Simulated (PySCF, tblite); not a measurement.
# C₄H₁₀AlClN₂: geometry, infrared bands and NMR shifts

What infrared bands and NMR shifts should C₄H₁₀AlClN₂ (`C=N[C@@H]1C[C@H]1[Al@H-]([NH3+])[Cl]`) show?

Computed with tblite 0.8.0 and PySCF 2.14.0, with density-fitted response routines of our own, on a single molecule in the gas phase. Atoms count from 0, in the outputs and in this text.

## Step 1: The molecule as given

18 atoms, charge 0, multiplicity 1; geometry from: force field or distance geometry start.

Bonds of the start (Å): C0–N1 1.28, N1–C2 1.45, C2–C3 1.51, C3–C4 1.54, C4–Al5 2.00, Al5–N6 1.91, Al5–Cl7 2.21, C4–C2 1.51, C0–H8 1.09, C0–H9 1.09, C2–H10 1.11, C3–H11 1.10, C3–H12 1.11, C4–H13 1.11, Al5–H14 1.60, N6–H15 1.05, N6–H16 1.04, N6–H17 1.05.

## Step 2: Relaxing the molecule with GFN2-xTB

What the job is given:

```
{"job": {"kind": "relax", "xc": "GFN2-xTB", "basis": "xTB"}, "charge": 0, "multiplicity": 1}
C     -3.307200     0.102200     0.226100
N     -2.517300     0.012900    -0.780300
C     -1.176500     0.571300    -0.720600
C     -0.249100    -0.041100    -1.749900
C     -0.118200    -0.406400    -0.256900
Al     1.408300     0.445800     0.705100
N      2.893300    -0.757600     0.731900
Cl     0.798900     0.907700     2.782500
H     -3.014100     0.612700     1.140600
H     -4.310700    -0.332000     0.167400
H     -1.072900     1.666300    -0.558200
H      0.513400     0.648000    -2.137400
H     -0.697100    -0.852300    -2.356000
H     -0.494100    -1.419400    -0.019400
H      1.836200     1.804400    -0.030300
H      3.696800    -0.321300     1.245300
H      3.179700    -0.989400    -0.238400
H      2.621900    -1.645700     1.230200
```

Launch:

```
$ OMP_NUM_THREADS=1 python probes_run.py task.json out
```

One launch serves the whole session: the jobs run in the order shown.

Standard output:

```text
step      E/eV     max force
  0    -683.55083    3.214
  1    -683.85297    2.368
  2    -684.10311    1.232
  3    -684.16589    0.740
  4    -684.19989    0.392
  5    -684.21641    0.333
  6    -684.23137    0.222
  7    -684.23912    0.218
  8    -684.24503    0.191
  9    -684.25005    0.181
 10    -684.25463    0.143
 11    -684.25936    0.200
 12    -684.26585    0.236
 13    -684.27404    0.241
 14    -684.28245    0.226
 15    -684.28983    0.211
 16    -684.29648    0.241
 17    -684.30340    0.219
 18    -684.31012    0.185
 19    -684.31571    0.164
 20    -684.32138    0.265
 21    -684.32843    0.295
 22    -684.33629    0.214
 23    -684.34426    0.201
 24    -684.35232    0.213
 25    -684.36112    0.258
 26    -684.37148    0.294
 27    -684.38066    0.179
 28    -684.38585    0.166
 29    -684.38361    0.527
 30    -684.39103    0.201
 31    -684.39323    0.144
 32    -684.39826    0.082
 33    -684.39933    0.086
 34    -684.40080    0.103
 35    -684.40226    0.115
 36    -684.40454    0.114
 37    -684.40636    0.122
 38    -684.40825    0.112
 39    -684.40977    0.072
 40    -684.41084    0.070
 41    -684.41163    0.077
 42    -684.41243    0.080
 43    -684.41336    0.080
 44    -684.41439    0.076
 45    -684.41534    0.082
 46    -684.41607    0.067
 47    -684.41662    0.046
 48    -684.41707    0.048
 49    -684.41750    0.048
 50    -684.41791    0.050
 51    -684.41829    0.044
 52    -684.41865    0.041
 53    -684.41907    0.062
 54    -684.41956    0.063
 55    -684.42001    0.041
 56    -684.42034    0.043
 57    -684.42062    0.039
 58    -684.42100    0.057
 59    -684.42153    0.074
 60    -684.42213    0.064
 61    -684.42261    0.045
 62    -684.42300    0.057
 63    -684.42346    0.069
 64    -684.42405    0.068
 65    -684.42467    0.057
 66    -684.42518    0.044
 67    -684.42563    0.056
 68    -684.42616    0.080
 69    -684.42686    0.084
 70    -684.42751    0.067
 71    -684.42794    0.049
 72    -684.42825    0.063
 73    -684.42854    0.048
 74    -684.42892    0.043
 75    -684.42923    0.050
 76    -684.42951    0.057
 77    -684.42978    0.042
 78    -684.43006    0.042
 79    -684.43036    0.039
 80    -684.43064    0.049
 81    -684.43093    0.041
 82    -684.43122    0.044
 83    -684.43146    0.042
 84    -684.43174    0.043
 85    -684.43206    0.035
 86    -684.43239    0.040
 87    -684.43270    0.038
 88    -684.43298    0.043
 89    -684.43323    0.040
 90    -684.43348    0.036
 91    -684.43368    0.030
 92    -684.43384    0.029
 93    -684.43402    0.036
 94    -684.43437    0.048
 95    -684.43503    0.072
 96    -684.43613    0.114
 97    -684.43759    0.133
 98    -684.43915    0.116
 99    -684.44023    0.080
100    -684.44111    0.084
101    -684.44163    0.053
102    -684.44218    0.036
103    -684.44233    0.035
104    -684.44249    0.029
105    -684.44262    0.040
106    -684.44275    0.031
107    -684.44286    0.036
108    -684.44297    0.030
109    -684.44308    0.026
110    -684.44316    0.026
111    -684.44324    0.028
112    -684.44334    0.031
113    -684.44350    0.035
114    -684.44367    0.028
115    -684.44376    0.016
116    -684.44380    0.012
117    -684.44383    0.012
118    -684.44387    0.013
119    -684.44391    0.017
120    -684.44397    0.023
121    -684.44404    0.028
122    -684.44413    0.029
123    -684.44426    0.028
124    -684.44442    0.026
125    -684.44455    0.027
126    -684.44464    0.022
127    -684.44471    0.017
128    -684.44478    0.016
129    -684.44485    0.017
130    -684.44491    0.019
131    -684.44496    0.017
132    -684.44502    0.017
133    -684.44508    0.031
134    -684.44514    0.018
135    -684.44523    0.019
136    -684.44531    0.016
137    -684.44537    0.017
138    -684.44543    0.018
139    -684.44547    0.014
140    -684.44552    0.014
141    -684.44557    0.013
142    -684.44563    0.020
143    -684.44569    0.024
144    -684.44577    0.023
145    -684.44585    0.017
146    -684.44593    0.019
147    -684.44599    0.017
148    -684.44603    0.016
149    -684.44609    0.014
150    -684.44617    0.021
151    -684.44630    0.030
152    -684.44647    0.033
153    -684.44665    0.034
154    -684.44680    0.020
155    -684.44689    0.028
156    -684.44696    0.021
157    -684.44702    0.018
158    -684.44705    0.010
159    -684.44707    0.010
```

Along the way: (not every step is listed)

| step | energy from step 0 (eV) | largest force (eV/Å) |
| --- | --- | --- |
| 0 | 0.0000 | 3.2139 |
| 1 | -0.3021 | 2.3684 |
| 2 | -0.5523 | 1.2323 |
| 3 | -0.6151 | 0.7400 |
| 4 | -0.6491 | 0.3920 |
| 5 | -0.6656 | 0.3331 |
| 6 | -0.6805 | 0.2220 |
| 7 | -0.6883 | 0.2183 |
| 8 | -0.6942 | 0.1908 |
| 22 | -0.7855 | 0.2139 |
| 36 | -0.8537 | 0.1135 |
| 50 | -0.8671 | 0.0497 |
| 64 | -0.8732 | 0.0685 |
| 78 | -0.8792 | 0.0423 |
| 92 | -0.8830 | 0.0292 |
| 106 | -0.8919 | 0.0312 |
| 120 | -0.8931 | 0.0229 |
| 134 | -0.8943 | 0.0177 |
| 148 | -0.8952 | 0.0157 |
| 154 | -0.8960 | 0.0204 |
| 155 | -0.8961 | 0.0284 |
| 156 | -0.8961 | 0.0215 |
| 157 | -0.8962 | 0.0176 |
| 158 | -0.8962 | 0.0103 |
| 159 | -0.8962 | 0.0102 |

Close pairs (by a distance rule), those that changed most:

| bond | before (Å) | after (Å) | change (Å) |
| --- | --- | --- | --- |
| Al5–N6 | 1.912 | 2.087 | +0.175 |
| Al5–Cl7 | 2.214 | 2.040 | -0.174 |
| N1–C2 | 1.454 | 1.389 | -0.064 |
| Al5–H14 | 1.603 | 1.551 | -0.052 |
| C3–C4 | 1.543 | 1.503 | -0.040 |
| N6–H17 | 1.054 | 1.018 | -0.035 |
| N6–H15 | 1.049 | 1.017 | -0.031 |
| C3–H12 | 1.107 | 1.080 | -0.027 |

The final coordinates are the input of the step that follows.

## Step 3: Infrared spectrum with GFN2-xTB

What the job is given:

```
{"job": {"kind": "ir", "xc": "GFN2-xTB", "basis": "xTB"}, "charge": 0, "multiplicity": 1}
C     -3.451743     0.475248    -0.147249
N     -2.480938    -0.204788    -0.562064
C     -1.177190     0.262919    -0.453955
C     -0.177918    -0.235604    -1.447542
C     -0.105094    -0.744581    -0.035256
Al     1.174640     0.359403     1.011837
N      2.972242    -0.541837     0.455018
Cl     1.303046     0.302523     3.046942
H     -3.357242     1.467373     0.308930
H     -4.445581     0.064530    -0.238812
H     -1.041338     1.297802    -0.097931
H      0.564026     0.485036    -1.772547
H     -0.543120    -0.889593    -2.225330
H     -0.525608    -1.741407     0.076968
H      1.427619     1.739576     0.350913
H      3.751497     0.000386     0.820513
H      3.074464    -0.609720    -0.553684
H      3.029481    -1.480949     0.844927
```

Standard output:

```text
mode    cm-1     km/mol
  1      27.1      4.42
  2      58.9      9.13
  3      95.6      5.74
  4     101.3      1.44
  5     115.0      1.52
  6     119.1      6.37
  7     160.2      3.18
  8     185.2      2.87
  9     280.9      3.67
 10     321.5      8.17
 11     344.8     10.25
 12     381.2     60.38
 13     386.0     46.32
 14     465.6      1.20
 15     512.0     18.88
 16     594.8    257.91
 17     625.7      9.65
 18     687.1    546.65
 19     722.7     21.91
 20     840.8     10.45
 21     884.7      4.09
 22     920.4     25.49
 23     948.1      8.66
 24     980.5     11.37
 25    1021.1     59.45
 26    1051.2      8.52
 27    1093.3      3.17
 28    1104.4      1.59
 29    1205.4     22.15
 30    1217.0    262.64
 31    1219.4     77.01
 32    1250.9     17.25
 33    1358.8      8.49
 34    1425.0      8.49
 35    1444.4      0.70
 36    1481.8     43.48
 37    1481.9     46.45
 38    1719.6     23.07
 39    1749.1    208.98
 40    2774.8    100.52
 41    2869.3    122.05
 42    2987.9     33.59
 43    3015.4     39.25
 44    3080.0     28.30
 45    3081.4     44.88
 46    3366.3     40.25
 47    3382.8     27.36
 48    3402.9     23.15
```

Which atoms move in the most intense modes:

| cm⁻¹ | km/mol | atoms |
| --- | --- | --- |
| 381 | 60.4 | H17 33 %, Al5 28 %, N6 22 %, H16 11 % |
| 595 | 257.9 | H14 75 %, Al5 12 % |
| 687 | 546.6 | H14 60 %, Al5 26 % |
| 1217 | 262.6 | H17 21 %, H15 21 %, H16 20 %, N6 11 % |
| 1219 | 77.0 | C2 18 % |
| 1749 | 209.0 | H14 97 % |
| 2775 | 100.5 | H10 93 % |
| 2869 | 122.0 | H8 93 % |

## Step 4: Shielding tensors: PBE0/pcSseg-1

Settings changed since step 3:

```diff
@@ -1,2 +1,2 @@
-{"job": {"kind": "ir", "xc": "GFN2-xTB", "basis": "xTB"}, "charge": 0, "multiplicity": 1}
+{"job": {"kind": "nmr", "xc": "PBE0", "basis": "pcSseg-1"}, "charge": 0, "multiplicity": 1}
 C     -3.451743     0.475248    -0.147249
```

Method: GIAO PBE0/pcSseg-1 NMR shielding, non-relativistic, gas phase.

Standard output:

```text
coarse grid: 15920 points
cycle   1  E = -969.8729593493  dE =  9.654e-01  |g| = 4.893e-01  |ddm| = 3.762e+00
cycle   2  E = -969.8468465904  dE =  2.611e-02  |g| = 6.182e-01  |ddm| = 1.133e+00
cycle   3  E = -969.9356287095  dE = -8.878e-02  |g| = 1.429e-01  |ddm| = 6.664e-01
cycle   4  E = -969.9398644961  dE = -4.236e-03  |g| = 4.809e-02  |ddm| = 1.394e-01
cycle   5  E = -969.9403269170  dE = -4.624e-04  |g| = 1.301e-02  |ddm| = 4.356e-02
cycle   6  E = -969.9403647117  dE = -3.779e-05  |g| = 3.459e-03  |ddm| = 1.489e-02
cycle   7  E = -969.9403673872  dE = -2.676e-06  |g| = 8.351e-04  |ddm| = 4.401e-03
final grid: 144176 points
cycle   8  E = -969.9801271966  dE = -4.146e-05  |g| = 9.207e-03  |ddm| = 3.032e-02
cycle   9  E = -969.9801170305  dE =  1.017e-05  |g| = 1.136e-02  |ddm| = 1.756e-02
cycle  10  E = -969.9801455145  dE = -2.848e-05  |g| = 2.050e-03  |ddm| = 1.027e-02
cycle  11  E = -969.9801464307  dE = -9.161e-07  |g| = 4.725e-04  |ddm| = 1.771e-03
cycle  12  E = -969.9801464733  dE = -4.266e-08  |g| = 1.245e-04  |ddm| = 3.668e-04
cycle  13  E = -969.9801464766  dE = -3.285e-09  |g| = 2.940e-05  |ddm| = 1.350e-04
cycle  14  E = -969.9801464768  dE = -1.937e-10  |g| = 7.883e-06  |ddm| = 3.791e-05
converged SCF energy = -969.9801464768

GIAO shielding tensors (ppm)
atom      isotropic    diamagn.    paramagn.     s11        s22        s33       span
  0 C       37.674     253.915    -216.241    -66.395     57.692    121.725    188.120
  1 N     -148.175     325.575    -473.750   -499.394   -184.384    239.252    738.646
  2 C      141.307     253.880    -112.573    100.108    113.832    209.981    109.873
  3 C      173.187     253.560     -80.374    148.151    171.620    199.789     51.639
  4 C      180.021     253.279     -73.258    140.427    188.921    210.715     70.288
  5 Al     424.776     796.480    -371.704    354.620    446.987    472.721    118.101
  6 N      230.060     317.077     -87.017    224.755    229.508    235.917     11.162
  7 Cl     988.843    1150.184    -161.341    932.609    979.727   1054.193    121.585
  8 H       23.908      31.237      -7.329     20.266     23.973     27.484      7.219
  9 H       24.767      27.970      -3.204     23.011     23.526     27.764      4.753
 10 H       29.115      34.887      -5.773     23.853     29.291     34.200     10.346
 11 H       31.074      33.098      -2.024     25.215     29.118     38.888     13.672
 12 H       30.574      32.040      -1.466     24.623     27.100     40.000     15.377
 13 H       31.616      33.110      -1.494     25.246     28.451     41.152     15.905
 14 H       28.380      31.688      -3.308     24.856     27.307     32.976      8.119
 15 H       29.758      27.083       2.675     23.650     25.714     39.908     16.258
 16 H       29.495      30.189      -0.694     22.552     26.869     39.063     16.511
 17 H       29.596      28.726       0.870     24.617     25.842     38.331     13.714
```

Wall time 39 s (1 thread of Arm Neoverse V1, shared host); peak memory 0.9 GiB.

The references, computed at this level on geometries of the same kind, shield at (ppm): ¹H TMS 31.72, ¹³C TMS 186.9, ¹⁵N NH3 267.7, ²⁷Al AlH4- 490.0, ³⁵Cl HCl 950. Their shielding less the atom's gives the shift. The references are single molecules in the gas phase, so shifts against H2O, NH3, PH3, H3PO4 or CFCl3 are not on the usual liquid scales and can be off by tens of ppm. Shifts against hydride references such as AlH4− lie on their own scale. Atoms listed in one row are averaged.

| atoms | environment | σ (ppm) | δ (ppm) |
| --- | --- | --- | --- |
| C0 | C=N carbon | 37.7 | 149.3 |
| C2 | three-membered-ring carbon | 141.3 | 45.6 |
| C3 | three-membered-ring carbon | 173.2 | 13.7 |
| C4 | three-membered-ring carbon | 180.0 | 6.9 |
| H8 | hydrogen on a C=N carbon | 23.91 | 7.81 |
| H9 | hydrogen on a C=N carbon | 24.77 | 6.95 |
| H14 | hydrogen on an aluminium bonded to C, Cl, N | 28.38 | 3.34 |
| H10 | hydrogen on a three-membered-ring carbon | 29.11 | 2.60 |
| H15, H16, H17 | hydrogen on a donor nitrogen of a Lewis adduct | 29.62 | 2.10 |
| H12 | hydrogen on a three-membered-ring carbon | 30.57 | 1.14 |
| H11 | hydrogen on a three-membered-ring carbon | 31.07 | 0.64 |
| H13 | hydrogen on a three-membered-ring carbon | 31.62 | 0.10 |
| N1 | imine nitrogen | -148.2 | 415.9 |
| N6 | donor nitrogen of a Lewis adduct | 230.1 | 37.7 |
| Al5 | aluminium bonded to C, Cl, N, H | 424.8 | 65.2 |
| Cl7 | chlorine bonded to Al | 989 | -39 |

The run also stored atomic charges by several schemes (e):

| atoms | Mulliken | IAO | Hirshfeld | ESP fit |
| --- | --- | --- | --- | --- |
| C0 | -0.02 | -0.15 | -0.02 | 0.03 |
| N1 | -0.35 | -0.24 | -0.13 | -0.45 |
| C2 | -0.09 | -0.02 | -0.01 | 0.32 |
| C3 | -0.15 | -0.28 | -0.10 | -0.37 |
| C4 | -0.52 | -0.50 | -0.21 | -0.39 |
| Al5 | 0.89 | 0.77 | 0.36 | 0.60 |
| N6 | -0.48 | -0.62 | -0.16 | -0.70 |
| Cl7 | -0.40 | -0.39 | -0.24 | -0.35 |

Mayer bond orders: C0–N1 1.93, N1–C2 1.05, C2–C3 0.92, C3–C4 0.96, C4–Al5 0.73, Al5–N6 0.36, Al5–Cl7 0.97, C4–C2 0.87.

Ring of atoms C2, C3, C4: NICS(0) -43.2, NICS(1) -8.3, NICS(1)zz -23.8 ppm (means of both faces; NICS(1) differs between them: -10.1 and -6.4).

In rings of three or four atoms NICS is ruled by the nearby σ bonds, so it says little on aromaticity.

## Step 5: Outcome

| quantity | value |
| --- | --- |
| strongest single infrared mode (GFN2-xTB) | 687 cm⁻¹, 547 km/mol |
| zero-point energy (GFN2-xTB) | 83.7 kcal/mol |
| ¹³C shifts against TMS (PBE0/pcSseg-1) | 149.3, 45.6, 13.7, 6.9 ppm |
| ¹H shifts against TMS (PBE0/pcSseg-1, means over atoms taken as alike) | 7.81, 6.95, 3.34, 2.60, 2.10, 1.14, 0.64, 0.10 ppm |
| ¹⁵N shifts against NH3 (PBE0/pcSseg-1) | 415.9, 37.7 ppm |
| ²⁷Al shifts against AlH4- (PBE0/pcSseg-1) | 65.2 ppm |
| ³⁵Cl shifts against HCl (PBE0/pcSseg-1) | -39 ppm |

Over 159 steps the energy fell by 0.896 eV; of the close pairs, Al5–N6 changed most, 1.912 to 2.087 Å. No mode is imaginary among the 48: a minimum at this level. The strongest single mode, at 687 cm⁻¹, moves mainly H14. GFN2-xTB is a fitted tight-binding method: band positions and strengths are rough. Its intensities can rank the bands wrongly. At PBE0/pcSseg-1: Shielding is most anisotropic at N1 (span 739 ppm, paramagnetic term -474 ppm).
